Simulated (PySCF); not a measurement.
# C₅H₂BrFO₂: runs on many settings

Which settings matter for C₅H₂BrFO₂ (`O=C(Br)c1cc(F)co1`), and how do bad ones show?

Programs: PySCF 2.14.0, with density-fitted response routines of our own. Each step states its level of theory. These are calculated values for one molecule in the gas phase, unless marked as measured. Atoms count from 0, in the outputs and in this text.

### Step 1. The starting structure

11 atoms, charge 0, multiplicity 1; geometry from: GFN2-xTB.

Bonds of the start (Å): O0–C1 1.19, C1–Br2 1.96, C1–C3 1.44, C3–C4 1.38, C4–C5 1.40, C5–F6 1.33, C5–C7 1.37, C7–O8 1.33, O8–C3 1.35, C4–H9 1.07, C7–H10 1.07.

### Step 2. Ultraviolet spectrum: X3LYP/6-311G**

What the job is given:

```
{"job": {"kind": "uv", "xc": "X3LYP", "basis": "6-311G**", "nstates": 3, "ntriplets": 5, "tda": false}, "charge": 0, "multiplicity": 1}
O      2.658274    -1.190521    -0.130078
C      2.024075    -0.196387     0.001514
Br     2.934186     1.519265     0.260324
C      0.592187    -0.038925     0.001650
C     -0.383740    -1.006146    -0.150123
C     -1.595479    -0.301164    -0.069561
F     -2.815052    -0.817680    -0.161069
C     -1.289941     1.024306     0.121084
O      0.028846     1.174582     0.163100
H     -0.237995    -2.056464    -0.295598
H     -1.909936     1.891805     0.232796
```

Method: TDDFT X3LYP/6-311G**, vertical, gas phase, core orbitals frozen in the response.

Run with:

```bash
$ OMP_NUM_THREADS=1 python probes_run.py task.json out
```

This one command runs all jobs of the session in turn.

The log of the run:

```text
coarse grid: 53840 points
cycle   1  E = -3015.7623612431  dE = -1.571e+00  |g| = 2.124e+00  |ddm| = 3.391e+00
cycle   2  E = -3014.7574727198  dE =  1.005e+00  |g| = 2.563e+00  |ddm| = 3.014e+00
cycle   3  E = -3015.6841125419  dE = -9.266e-01  |g| = 1.242e+00  |ddm| = 3.105e+00
cycle   4  E = -3015.9637027469  dE = -2.796e-01  |g| = 2.643e-01  |ddm| = 1.131e+00
cycle   5  E = -3015.9677557805  dE = -4.053e-03  |g| = 1.955e-01  |ddm| = 3.401e-01
cycle   6  E = -3015.9751593125  dE = -7.404e-03  |g| = 4.673e-02  |ddm| = 1.963e-01
cycle   7  E = -3015.9755089186  dE = -3.496e-04  |g| = 1.577e-02  |ddm| = 4.271e-02
cycle   8  E = -3015.9755600296  dE = -5.111e-05  |g| = 3.883e-03  |ddm| = 1.399e-02
cycle   9  E = -3015.9755625467  dE = -2.517e-06  |g| = 7.861e-04  |ddm| = 4.308e-03
final grid: 113880 points
cycle  10  E = -3015.9755914274  dE =  1.658e-07  |g| = 1.300e-03  |ddm| = 2.520e-03
cycle  11  E = -3015.9755906895  dE =  7.379e-07  |g| = 2.335e-03  |ddm| = 3.200e-03
cycle  12  E = -3015.9755917548  dE = -1.065e-06  |g| = 3.579e-04  |ddm| = 2.205e-03
cycle  13  E = -3015.9755917802  dE = -2.535e-08  |g| = 4.326e-05  |ddm| = 3.357e-04
cycle  14  E = -3015.9755917805  dE = -3.565e-10  |g| = 1.597e-05  |ddm| = 5.109e-05
converged SCF energy = -3015.9755917805

Static polarisability (au): isotropic 75.698, principal 34.229 81.288 111.578

Singlet excitations
state   eV       nm        f      main configurations
  1   4.1465    299.0   0.00006   H-1->L 0.83, H-3->L 0.15
  2   4.6458    266.9   0.23153   H->L 0.79, H-2->L 0.19
  3   4.6766    265.1   0.00026   H-3->L 0.83, H-1->L 0.16

Triplet excitations (Tamm-Dancoff, eV): 3.1108 3.8429 4.3102 4.5301 4.5364
```

Run time: 45 s. Hardware: 1 thread, shared host.

Frontier orbitals and where they lie:

```
orbital     eV                      atoms
 HOMO−3  -8.49  Br2 47 %, O0 37 %, C1 8 %
 HOMO−2  -8.28          Br2 81 %, O0 13 %
 HOMO−1  -7.92          Br2 78 %, O0 18 %
   HOMO  -7.51  C7 33 %, C3 26 %, C5 16 %
   LUMO  -2.48  C1 25 %, C4 18 %, O0 18 %
 LUMO+1  -0.21  Br2 46 %, C1 36 %, O0 7 %
 LUMO+2   0.47  C5 33 %, C7 26 %, C1 11 %
```

With each of the 3 states as a Gaussian band of 0.4 eV half-width at 1/e, the curve within the window shown has maxima at 267 nm (ε 9,400) L/(mol cm). Beyond the last state computed it falls off for lack of states. The curve at chosen wavelengths:

nm, ε (L/mol/cm) and a bar:
```
      249       4737 ###############
      253       6308 ####################
      257       7735 #########################
      261       8794 ############################
      265       9331 ##############################
      269       9297 ##############################
      273       8744 ############################
      277       7801 #########################
      281       6634 #####################
      285       5398 #################
      289       4220 ##############
      293       3181 ##########
      297       2318 #######
      301       1639 #####
      305       1128 ####
      309        756 ##
      313        496 ##
      317        319 #
      321        201 #
      325        125 
      329         76 
      333         46 
      337         27 
      341         16 
      345          9 
      349          6
```

Leading natural transition orbitals of singlet state 2: the hole lies on Br2 44 %; C7 18 %; C3, C5 about 12 % each; the particle on C1 27 %; O0 19 %; C4 15 %.

Leading natural transition orbitals of singlet state 1: the hole lies on Br2 49 %; O0 42 %; the particle on C1 29 %; O0 21 %; C4 13 %.

Further results of this job:

```csv
property,computed
dipole moment (D),3.23
polarisability (Å³),11.22
HOMO–LUMO gap (eV),5.03
−ε(HOMO) (eV),7.51
```

Orbitals, density, ELF and potential are computed afterwards from the orbital file.

Frontier orbitals at X3LYP/6-311G**, with the share of their density that lies nearest to each atom:

```
orbital  energy (eV)                                   lies on
   HOMO        -7.51  C3, C7 about 27 % each; C5 15 %; Br2 8 %
   LUMO        -2.48  C1 24 %; O0 18 %; C4, C7 about 14 % each
```

ELF in a plane through or near 11 of the atoms.

Ten even steps from ' ' (0.00) to '@' (1.00):
```
                                                        
                                                        
              ....                                      
          ::--======..            ..----                
      ..--++##%%%%##--    ..      ##@@@@%%..            
    --++##++::--%%%%--  ++##++..::@@@@@@@@##            
  ..++##%%--##++++##::..%%@@%%====@@@@@@@@**            
  ::**##%%====::++++  ..##::==%%..++####--              
  ..++**%%##++**##++::::##%%##**....**--                
    ..::::::--##====%%++::++--..++@@##==  ::::          
          ..==**==--%%**::####==****::++##%%##--        
        ==##%%**##++==--**%%--::@@--==%%--++##--        
      ..**%%##**%%**..  ==++--..##++--**####**::        
        ==##%%%%%%##..  ++@@@@@@++    --##**--          
        ..--**####++    %%@@@@@@##      --::..          
            ......      ##@@@@@@##                      
                        ::**##**::                      
                                                        
                                                        
                                                        
```
The map spans 11.0 Å across and 9.4 Å up, centred on the molecule. Atoms in the plane (x, y in Å): O0 (-2.7, -1.2), C1 (-2.0, -0.2), Br2 (-2.9, 1.6), C3 (-0.6, 0.0), C4 (0.4, -1.0), C5 (1.6, -0.3), F6 (2.8, -0.9), C7 (1.3, 1.0), O8 (0.0, 1.2), H9 (0.2, -2.1), H10 (1.9, 1.9).

log10 of the density (e/Å³) in the same plane.

Ten even steps from ' ' (-4.0) to '@' (2.4):
```
                                                        
          ..........                                    
    ....::::::--::::::..        ........                
  ..::::----====----::::........::::::::::..            
..::::--====++++====----------------==----::..          
..::--==++********++======++++====++**++==--::          
..--====++##@@%%**++====++****++++******==--::          
..::====++**####**++==++**%%@@****##**++==--::..        
..::--==++++******++++++**####****##**++==--::..        
..::----====++**********##****++******++======--..      
  ..::::--==++**##%%****##********%%##******++==::..    
    ::--==++**##****++++****####********####**==--..    
    ::--==**##@@****++==++**####**++++**####**==::..    
    ..::==++******++====++******++======++++==--..      
      ..--====++====----==++**++==------==----::        
        ..::------::::::--======--::::......            
            ............::------::....                  
                        ....::....                      
                                                        
                                                        
```
The map spans 11.0 Å across and 9.4 Å up, centred on the molecule. Atoms in the plane (x, y in Å): O0 (-2.7, -1.2), C1 (-2.0, -0.2), Br2 (-2.9, 1.6), C3 (-0.6, 0.0), C4 (0.4, -1.0), C5 (1.6, -0.3), F6 (2.8, -0.9), C7 (1.3, 1.0), O8 (0.0, 1.2), H9 (0.2, -2.1), H10 (1.9, 1.9).

On the surface of density 0.002 e/bohr³ the electrostatic potential runs from -1.20 V near O0 to 1.74 V near H10.

### Step 3. TDDFT and polarisability: BLYP/pcSseg-1

Same as in step 2 but for these lines:

```diff
@@ -1,2 +1,2 @@
-{"job": {"kind": "uv", "xc": "X3LYP", "basis": "6-311G**", "nstates": 3, "ntriplets": 5, "tda": false}, "charge": 0, "multiplicity": 1}
+{"job": {"kind": "uv", "xc": "BLYP", "basis": "pcSseg-1", "nstates": 6, "ntriplets": 0, "tda": true, "scf": {"guess": "huckel"}}, "charge": 0, "multiplicity": 1}
 O      2.658274    -1.190521    -0.130078
```

With the program's defaults for keys left out, this is: TDA BLYP/pcSseg-1, vertical, gas phase, core orbitals frozen in the response.

The log of the run:

```text
final grid: 113880 points
cycle   1  E = -2990.3356364607  dE =  2.178e+01  |g| = 1.033e+01  |ddm| = 1.232e+01
cycle   2  E = -2890.4159359249  dE =  9.992e+01  |g| = 1.382e+01  |ddm| = 8.070e+01
cycle   3  E = -2952.4753204381  dE = -6.206e+01  |g| = 1.083e+01  |ddm| = 1.079e+02
cycle   4  E = -2955.0935491023  dE = -2.618e+00  |g| = 1.169e+01  |ddm| = 8.683e+01
cycle   5  E = -3010.7979233685  dE = -5.570e+01  |g| = 3.990e+00  |ddm| = 4.950e+01
cycle   6  E = -3001.1210941265  dE =  9.677e+00  |g| = 6.717e+00  |ddm| = 2.279e+01
cycle   7  E = -3015.1187295049  dE = -1.400e+01  |g| = 1.629e+00  |ddm| = 2.219e+01
cycle   8  E = -3015.3953277025  dE = -2.766e-01  |g| = 1.218e+00  |ddm| = 2.205e+00
cycle   9  E = -3015.7478792604  dE = -3.526e-01  |g| = 4.292e-01  |ddm| = 1.792e+00
cycle  10  E = -3015.7783585478  dE = -3.048e-02  |g| = 2.698e-01  |ddm| = 5.167e-01
cycle  11  E = -3015.7941392527  dE = -1.578e-02  |g| = 5.972e-02  |ddm| = 2.156e-01
cycle  12  E = -3015.7945410536  dE = -4.018e-04  |g| = 4.426e-02  |ddm| = 7.724e-02
cycle  13  E = -3015.7949069882  dE = -3.659e-04  |g| = 1.115e-02  |ddm| = 3.720e-02
cycle  14  E = -3015.7949169240  dE = -9.936e-06  |g| = 8.796e-03  |ddm| = 1.664e-02
cycle  15  E = -3015.7949332502  dE = -1.633e-05  |g| = 2.347e-03  |ddm| = 9.492e-03
cycle  16  E = -3015.7949343713  dE = -1.121e-06  |g| = 1.071e-03  |ddm| = 3.290e-03
cycle  17  E = -3015.7949346394  dE = -2.681e-07  |g| = 1.261e-04  |ddm| = 1.288e-03
cycle  18  E = -3015.7949346411  dE = -1.725e-09  |g| = 8.812e-05  |ddm| = 1.751e-04
cycle  19  E = -3015.7949346424  dE = -1.319e-09  |g| = 4.788e-05  |ddm| = 1.172e-04
cycle  20  E = -3015.7949346429  dE = -4.693e-10  |g| = 2.324e-05  |ddm| = 6.448e-05
converged SCF energy = -3015.7949346429

Static polarisability (au): isotropic 77.950, principal 35.343 82.977 115.529

Singlet excitations
state   eV       nm        f      main configurations
  1   3.5464    349.6   0.00000   H-1->L 0.99
  2   4.1543    298.4   0.00014   H-3->L 0.99
  3   4.1724    297.2   0.09477   H-2->L 0.55, H->L 0.40
  4   4.8226    257.1   0.18147   H->L 0.35, H-2->L 0.27, H-4->L 0.26
  5   5.5905    221.8   0.35043   H-4->L 0.61, H->L 0.17
  6   5.7580    215.3   0.00011   H->L+1 0.97
```

Run time: 45 s. Hardware: 1 thread, shared host.

Key values: HOMO -6.52 eV, LUMO -3.10 eV; lowest singlet 3.55 eV.

### Step 4. J couplings: r2SCAN/cc-pVDZ

Same as in step 3 but for these lines:

```diff
@@ -1,2 +1,2 @@
-{"job": {"kind": "uv", "xc": "BLYP", "basis": "pcSseg-1", "nstates": 6, "ntriplets": 0, "tda": true, "scf": {"guess": "huckel"}}, "charge": 0, "multiplicity": 1}
+{"job": {"kind": "j", "xc": "r2SCAN", "basis": "cc-pVDZ", "grid": 0, "scf": {"max_cycle": 95}}, "charge": 0, "multiplicity": 1}
 O      2.658274    -1.190521    -0.130078
```

Method: r2SCAN/cc-pVDZ.

The log of the run:

```text
NotImplementedError: meta-GGA kernel
```

Wall time 17 s (1 thread, shared host).

Diagnosis: This response code has no terms for the kinetic-energy density, so it refuses meta-GGA functionals here. The remedy is to take a GGA or a hybrid, or another code.

[end of part 1 of 2]
